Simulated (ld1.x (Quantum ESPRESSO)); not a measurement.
# Thorium: generating and testing a TM potential

Aim: build the potential from the settings below, then test how well it stands in for the atom: other configurations, scattering, ghost states and the plane-wave cutoff that it needs.

The numbers are computed with ld1.x (Quantum ESPRESSO) 7.5 (PBE, scalar-relativistic, spin-unpolarised reference atom).

### 1 The atom and the settings

The settings as typed:

```json
{"element": "thorium (Th, Z = 90)", "type": "norm-conserving Troullier–Martins (Kleinman–Bylander form)", "frozen core": "[Rn]", "valence charge": "4", "reference configuration": "5f0 6d1 7s0 7p0 (charge +3)", "partial waves": "7s (bound, empty): rc 2.50 bohr; 7p (bound, empty): rc 3.45 bohr; 5f (bound, empty): rc 1.65 bohr; 6d (bound): rc 2.80 bohr", "local potential": "the d channel", "core correction": "a·sin(br)/r model core inside 1.55 bohr"}
```

The outer shells as boxes (Hund's rule for the drawing; the calculation is spin-unpolarised):

```
[Rn] core
5f [  ][  ][  ][  ][  ][  ][  ]
6d [↑ ][  ][  ][  ][  ]
7s [  ]
7p [  ][  ][  ]
```

An earlier all-electron run gives the scale for the radii.

All-electron outer shells of the reference configuration (PBE, scalar-relativistic, ld1.x):

```
shell  level (eV)  outermost node (bohr)  outermost maximum (bohr)
   6s      -68.18                   0.81                      1.40
   6p      -45.23                   0.92                      1.67
   5f      -25.88                   0.46                      1.13
   6d      -22.87                   1.12                      2.25
   7s      -21.86                   1.78                      3.12
   7p      -16.20                   2.15                      3.86
```

### 2 The generation run

The input, Th.in:

```
 &input
   title='Th', zed=90., rel=1, dft='PBE', iswitch=3,
   config='[Rn] 5f0 6d1 7s0 7p0',
   nld=4, rlderiv=3.75, eminld=-4.0, emaxld=5.0, deld=0.02
 /
 &inputp
   pseudotype=2, tm=.true., lloc=2,
   nlcc=.true., rcore=1.55,
   file_pseudopw='Th.UPF', file_wfcaegen='ae.wfc', file_wfcncgen='nc.wfc', file_beta='beta', file_chi='chi'
 /
4
7S  1  0   0.00   0.00  2.50  2.50  0.0
7P  2  1   0.00   0.00  3.45  3.45  0.0
5F  4  3   0.00   0.00  1.65  1.65  0.0
6D  3  2   1.00   0.00  2.80  2.80  0.0
 &test
   configts(1)='5f0 6d1 7s0 7p0'
 /
```

On the command line:

```sh
$ ld1.x < Th.in > Th.out
```

Output in Th.out (without the banner and most projector matrices):

```text
     Program LD1 v.7.5
     --------------------------- All-electron run ----------------------------

     Th
     scalar relativistic calculation

     atomic number is 90.00
     dft =PBE   lsd =0 sic =0 latt =0  beta=0.20 tr2=1.0E-14
     Exchange-correlation= PBE
                           (   1   4   3   4   0   0   0)
     mesh =1289 r(mesh) =  99.50325 a.u. xmin = -7.00 dx = 0.01250
     1 Ry =  13.60569312 eV, c = 137.03599908

     n l     nl                  e(Ry)          e(Ha)          e(eV)
     1 0     1S 1( 2.00)     -8091.2184     -4045.6092   -110086.6341
     2 0     2S 1( 2.00)     -1501.7301      -750.8650    -20432.0785
     2 1     2P 1( 6.00)     -1256.2988      -628.1494    -17092.8161
     3 0     3S 1( 2.00)      -377.6354      -188.8177     -5137.9913
     3 1     3P 1( 6.00)      -309.1464      -154.5732     -4206.1505
     4 0     4S 1( 2.00)       -96.2019       -48.1009     -1308.8933
     4 1     4P 1( 6.00)       -73.8207       -36.9104     -1004.3821
     3 2     3D 1(10.00)      -247.9001      -123.9501     -3372.8529
     5 0     5S 1( 2.00)       -22.4850       -11.2425      -305.9235
     5 1     5P 1( 6.00)       -15.6695        -7.8347      -213.1941
     4 2     4D 1(10.00)       -50.6685       -25.3342      -689.3797
     6 0     6S 1( 2.00)        -5.0112        -2.5056       -68.1802
     5 2     5D 1(10.00)        -8.3401        -4.1701      -113.4730
     4 3     4F 1(14.00)       -25.8817       -12.9409      -352.1387
     6 1     6P 1( 6.00)        -3.3240        -1.6620       -45.2258
     5 3     5F 1( 0.00)        -1.9025        -0.9513       -25.8850
     6 2     6D 1( 1.00)        -1.6812        -0.8406       -22.8738
     7 0     7S 1( 0.00)        -1.6070        -0.8035       -21.8644
     7 1     7P 1( 0.00)        -1.1908        -0.5954       -16.2018

     final scf error:  6.9E-15 reached in  27 iterations

     Etot =  -52892.448702 Ry,  -26446.224351 Ha, -719638.425564 eV

     Ekin =   61729.416503 Ry,   30864.708251 Ha,  839871.497599 eV
     Encl = -133317.461928 Ry,  -66658.730964 Ha,-1813876.474932 eV
     Eh   =   19601.229609 Ry,    9800.614804 Ha,  266688.314890 eV
     Exc  =    -905.632885 Ry,    -452.816443 Ha,  -12321.763121 eV

     normalization and overlap integrals

     s(1S/1S) =  1.000000  <r> =   0.0141  <r2> =    0.0003  r(max) =   0.0084
     s(2S/2S) =  1.000000  <r> =   0.0592  <r2> =    0.0042  r(max) =   0.0498
     s(2P/2P) =  1.000000  <r> =   0.0549  <r2> =    0.0037  r(max) =   0.0423
     s(3S/3S) =  1.000000  <r> =   0.1527  <r2> =    0.0267  r(max) =   0.1405
     s(3P/3P) =  1.000000  <r> =   0.1565  <r2> =    0.0284  r(max) =   0.1441
     s(4S/4S) =  1.000000  <r> =   0.3316  <r2> =    0.1240  r(max) =   0.3167
     s(4P/4P) =  1.000000  <r> =   0.3565  <r2> =    0.1442  r(max) =   0.3371
     s(3D/3D) =  1.000000  <r> =   0.1422  <r2> =    0.0236  r(max) =   0.1165
     s(5S/5S) =  1.000000  <r> =   0.6971  <r2> =    0.5428  r(max) =   0.6621
     s(5P/5P) =  1.000000  <r> =   0.7846  <r2> =    0.6905  r(max) =   0.7318
     s(4D/4D) =  1.000000  <r> =   0.3707  <r2> =    0.1581  r(max) =   0.3371
     s(6S/6S) =  1.000000  <r> =   1.5255  <r2> =    2.5925  r(max) =   1.4017
     s(5D/5D) =  1.000000  <r> =   0.9280  <r2> =    0.9778  r(max) =   0.8292
     s(4F/4F) =  1.000000  <r> =   0.3702  <r2> =    0.1610  r(max) =   0.2975
     s(6P/6P) =  1.000000  <r> =   1.8371  <r2> =    3.7715  r(max) =   1.6698
     s(5F/5F) =  1.000000  <r> =   1.4992  <r2> =    2.7028  r(max) =   1.1334
     s(6D/6D) =  1.000000  <r> =   2.5774  <r2> =    7.4953  r(max) =   2.2540
     s(7S/7S) =  1.000000  <r> =   3.3471  <r2> =   12.4169  r(max) =   3.1196
     s(7P/7P) =  1.000000  <r> =   4.0733  <r2> =   18.3795  r(max) =   3.8582

     ------------------------ End of All-electron run ------------------------

     --------------------- Generating NC pseudopotential ---------------------

      Generating local pot.: lloc=2, matching radius rcloc =   2.8000

      Computing core charge for nlcc:

       r > 1.57 : true rho core
       r < 1.57 : rho core = a sin(br)/r    a=   7.75  b=   1.52

      Integrated core pseudo-charge :  13.51

      Wfc   7S  rcut= 2.522  Using Troullier-Martins method

      Wfc   7P  rcut= 3.491  Using Troullier-Martins method

      Wfc   5F  rcut= 1.649  Using Troullier-Martins method

     ------------------- End of pseudopotential generation -------------------

     [... the all-electron block is printed once more ...]


     Computing logarithmic derivative in   3.73953
     Computing logarithmic derivative in   3.73953
     Computing the partial wave expansion
     R is outside the sphere for l=    0 j= 0.00
     R is outside the sphere for l=    1 j= 0.00
       no projector for channel:   2
     R is outside the sphere for l=    3 j= 0.00

     ---------------------- Testing the pseudopotential ----------------------

     Th
     scalar relativistic calculation

     atomic number is 90.00   valence charge is  4.00
     dft =PBE   lsd =0 sic =0 latt =0  beta=0.20 tr2=1.0E-14
     mesh =1289 r(mesh) =  99.50325 xmin = -7.00 dx = 0.01250

     n l     nl             e AE (Ry)        e PS (Ry)    De AE-PS (Ry)
     4 3     5F   1( 0.00)       -1.90252       -1.90250       -0.00001
     3 2     6D   1( 1.00)       -1.68119       -1.68119        0.00000
     1 0     7S   1( 0.00)       -1.60700       -1.60700       -0.00000
     2 1     7P   1( 0.00)       -1.19081       -1.19081       -0.00000

     eps = 1.8E-15  iter =  4

     Etot =  -52892.448702 Ry,  -26446.224351 Ha, -719638.425564 eV
     Etotps =   -17.215300 Ry,      -8.607650 Ha,    -234.226086 eV

     Ekin =       1.704245 Ry,       0.852122 Ha,      23.187433 eV
     Encl =      -3.304528 Ry,      -1.652264 Ha,     -44.960395 eV
     Ehrt =       0.347765 Ry,       0.173882 Ha,       4.731578 eV
     Ecxc =     -15.962781 Ry,      -7.981391 Ha,    -217.184701 eV
     (Ecc =     -15.205911 Ry,      -7.602956 Ha,    -206.886964 eV)

     ---------------------- End of pseudopotential test ----------------------
```

Wall time 6.4 s (1 thread of Neoverse-V1, shared host). This counts the later configuration tests of the new file too.

All-electron and pseudo partial waves u(r) = r·R(r), from the program's wave files:

```csv
r (bohr),5f AE,5f PS,7p AE,7p PS
0.173,-0.3355,0.0060,0.0026,0.0046
0.345,-0.2903,0.0782,-0.0886,0.0179
0.518,0.1549,0.2846,0.1640,0.0386
0.690,0.5372,0.5647,0.1920,0.0641
0.862,0.7593,0.7829,0.0392,0.0920
1.035,0.8503,0.8738,-0.1450,0.1199
1.208,0.8582,0.8690,-0.2768,0.1457
1.380,0.8206,0.8224,-0.3337,0.1684
1.553,0.7595,0.7595,-0.3231,0.1886
1.725,0.6884,0.6884,-0.2618,0.2073
1.898,0.6140,0.6140,-0.1671,0.2266
2.070,0.5419,0.5419,-0.0560,0.2485
2.242,0.4740,0.4740,0.0601,0.2756
2.415,0.4115,0.4115,0.1729,0.3096
2.588,0.3553,0.3553,0.2761,0.3515
2.760,0.3057,0.3057,0.3657,0.4000
2.932,0.2621,0.2621,0.4407,0.4523
3.105,0.2239,0.2239,0.5009,0.5033
3.278,0.1907,0.1907,0.5465,0.5467
3.450,0.1623,0.1623,0.5780,0.5780
3.623,0.1377,0.1377,0.5971,0.5971
3.795,0.1166,0.1166,0.6049,0.6049
3.968,0.0985,0.0985,0.6032,0.6032
4.140,0.0831,0.0831,0.5933,0.5933
4.312,0.0700,0.0700,0.5770,0.5770
4.485,0.0588,0.0588,0.5552,0.5552
```

[end of part 1 of 2]
